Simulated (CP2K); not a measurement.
# TiHCl3O (SMILES Cl[Ti](Cl)(Cl)O) at GFN1-xTB

Aim: the vertical singlet–triplet gap of TiHCl3O at GFN1-xTB, from 2 runs. 

Program for the calculation: CP2K 2026.2.

7 further runs of the same task are left out: 4 that didn't finish, 3 set aside as unsound or not needed.

### Step 1. Starting point

TiHCl3O has 6 atoms, charge 0, and is taken as a singlet. As SMILES, `Cl[Ti](Cl)(Cl)O`. The shape is that of a PBE0-D4/def2-TZVP optimisation.

Bond lengths: Cl1–Ti2 2.179 Å, Ti2–Cl3 2.179 Å, Ti2–Cl4 2.179 Å, Ti2–O5 1.745 Å, O5–H6 0.958 Å. Angles: Cl1–Ti2–Cl3 108.5°, Cl1–Ti2–Cl4 110.3°, Cl1–Ti2–O5 109.1°, Cl3–Ti2–Cl4 110.2°, Cl3–Ti2–O5 109.1°, Cl4–Ti2–O5 109.5°, Ti2–O5–H6 146.9°.

### Step 2. The energy at GFN1-xTB

Input file molecule.pdb:

```
HETATM    1 Cl   MOL A   1      -1.629  -0.831   1.361  1.00  0.00          CL
HETATM    2 Ti   MOL A   1      -0.081  -0.347  -0.094  1.00  0.00          TI
HETATM    3 Cl   MOL A   1       1.757  -1.363   0.488  1.00  0.00          CL
HETATM    4 Cl   MOL A   1      -0.693  -0.979  -2.088  1.00  0.00          CL
HETATM    5 O    MOL A   1       0.192   1.376  -0.087  1.00  0.00           O
HETATM    6 H    MOL A   1       0.454   2.145   0.420  1.00  0.00           H
END
```

Input file qs.inp:

```
&GLOBAL
 PROJECT qs
 RUN_TYPE ENERGY
 PRINT_LEVEL MEDIUM
&END GLOBAL

&FORCE_EVAL
 METHOD Quickstep
 &DFT
  # Quickstep
  &QS
   METHOD XTB
   EPS_DEFAULT 1.0E-10
   &XTB
    GFN_TYPE 1
    CHECK_ATOMIC_CHARGES F
   &END XTB
  &END QS
  # isolated system
  &POISSON
   PERIODIC NONE
   POISSON_SOLVER ANALYTIC
  &END POISSON
  &SCF
   SCF_GUESS ATOMIC
   EPS_SCF 1.0E-07
   MAX_SCF 40
   &OT
    MINIMIZER CG
    PRECONDITIONER FULL_SINGLE_INVERSE
   &END OT
   &OUTER_SCF
    EPS_SCF 1.0E-07
    MAX_SCF 10
   &END OUTER_SCF
  &END SCF
  # extra output
  &PRINT
   &MOMENTS
    PERIODIC F
    REFERENCE COM
    MAX_MOMENT 1
   &END MOMENTS
   &MO_CUBES
    NLUMO 3
    NHOMO -1
    WRITE_CUBE F
   &END MO_CUBES
   &HIRSHFELD OFF
   &END HIRSHFELD
  &END PRINT
 &END DFT
 &SUBSYS
  &CELL
   ABC 15.4 15.5 15.4
   PERIODIC NONE
  &END CELL
  &TOPOLOGY
   COORD_FILE_NAME molecule.pdb
   COORD_FILE_FORMAT PDB
   CONN_FILE_FORMAT OFF
   &CENTER_COORDINATES
   &END CENTER_COORDINATES
  &END TOPOLOGY
 &END SUBSYS
&END FORCE_EVAL
```

Command:

```
$ OMP_NUM_THREADS=1 cp2k.psmp qs.inp > qs.out
```

The log of the run:

```text
CP2K| version string:                                       CP2K version 2026.2
[...]
 GLOBAL| Method name                                                        CP2K
[...]
 GLOBAL| Run type                                                         ENERGY
[...]
                             - Atoms:                                          6
[...]
                             - Spherical basis functions:                     42
[...]
 Number of electrons:                                                         32
[...]
     1 OT CG       0.80E-01    0.0     0.44500724       -17.9605011260 -1.80E+01
[...]
    37 OT CG       0.34E-01    0.0     0.00000009       -19.4399125523 -3.02E-13
  *** SCF run converged in    37 steps ***
[...]
 TB_DIPOLE| Moment [Debye]          0.50319857       1.71275575       0.84778619
 TB_DIPOLE| Derivative [a.u.]       0.00000000       0.00000000       0.00000000
[...]
 ENERGY| Total FORCE_EVAL ( QS ) energy [hartree]            -19.439912552346492
[...]
```

Wall time 2.7 s (1 thread of Intel Xeon at 2.70GHz, shared host); peak memory 0.2 GiB.

### Step 3. The triplet at the same level

molecule.pdb is that of step 2.

Input file molecule.inp:

```
&GLOBAL
  PROJECT molecule
  RUN_TYPE ENERGY
  PRINT_LEVEL MEDIUM
&END GLOBAL

&FORCE_EVAL
  METHOD Quickstep
  &DFT
    MULTIPLICITY 3
    UNRESTRICTED_KOHN_SHAM T
    &QS
      METHOD XTB
      EPS_DEFAULT 1.0E-10
      &XTB
        GFN_TYPE 1
        CHECK_ATOMIC_CHARGES F
      &END XTB
    &END QS
    &POISSON
      PERIODIC NONE
      POISSON_SOLVER ANALYTIC
    &END POISSON
    &SCF
      SCF_GUESS ATOMIC
      EPS_SCF 1.0E-07
      MAX_SCF 40
      &OT
        MINIMIZER CG
        PRECONDITIONER FULL_SINGLE_INVERSE
      &END OT
      &OUTER_SCF
        EPS_SCF 1.0E-07
        MAX_SCF 10
      &END OUTER_SCF
    &END SCF
    &PRINT
      &MOMENTS
        PERIODIC F
        REFERENCE COM
        MAX_MOMENT 1
      &END MOMENTS
      &MO_CUBES
        NLUMO 3
        NHOMO -1
        WRITE_CUBE F
      &END MO_CUBES
      &HIRSHFELD OFF
      &END HIRSHFELD
    &END PRINT
  &END DFT
  ! structure
  &SUBSYS
    &CELL
      ABC 15.4 15.5 15.4
      PERIODIC NONE
    &END CELL
    &TOPOLOGY
      COORD_FILE_NAME molecule.pdb
      COORD_FILE_FORMAT PDB
      CONN_FILE_FORMAT OFF
      &CENTER_COORDINATES
      &END CENTER_COORDINATES
    &END TOPOLOGY
  &END SUBSYS
&END FORCE_EVAL
```

Command:

```
$ OMP_NUM_THREADS=1 cp2k.psmp molecule.inp > molecule.out
```

The log of the run:

```text
CP2K| version string:                                       CP2K version 2026.2
[...]
 GLOBAL| Method name                                                        CP2K
[...]
 GLOBAL| Run type                                                         ENERGY
[...]
                             - Atoms:                                          6
[...]
                             - Spherical basis functions:                     42
[...]
 Number of electrons:                                                         17
[...]
     1 OT CG       0.80E-01    0.0     0.17992334       -18.4472125144 -1.84E+01
[...]
    15 OT CG       0.20E+00    0.0     0.00000010       -19.3110825485 -2.28E-12
  *** SCF run converged in    15 steps ***
[...]
 TB_DIPOLE| Moment [Debye]          0.19678956       0.02846466       0.68968687
 TB_DIPOLE| Derivative [a.u.]       0.00000000       0.00000000       0.00000000
[...]
 ENERGY| Total FORCE_EVAL ( QS ) energy [hartree]            -19.311082548489665
[...]
```

It took 4.5 s on 1 thread of Intel Xeon at 2.70GHz, shared host; peak memory 0.2 GiB.

### Step 4. What came out

Level: GFN1-xTB.

| quantity | value |
| --- | --- |
| singlet: total energy | -19.43991 Eh |
| singlet: dipole moment (from atomic charges alone) | 1.98 D |
| singlet: HOMO energy | -13.32 eV |
| singlet: dispersion energy | -8.09 kJ/mol |
| triplet: total energy | -19.31108 Eh |
| triplet: dipole moment (from atomic charges alone) | 0.72 D |
| triplet: HOMO energy (highest over α and β) | -9.21 eV |
| triplet: dispersion energy | -8.09 kJ/mol |
| vertical energy of the triplet above the singlet | 3.506 eV |

In words: The method runs without spin polarisation, so open shells lack the exchange term that lowers high spin: such gaps come out too high and can have the wrong sign. At this shape the triplet lies 3.51 eV (338 kJ/mol) above the singlet. The dipole (singlet) comes from point charges on the atoms alone, without atomic dipoles, so it is partial. The dipole (triplet) comes from point charges on the atoms alone, without atomic dipoles, so it is partial.
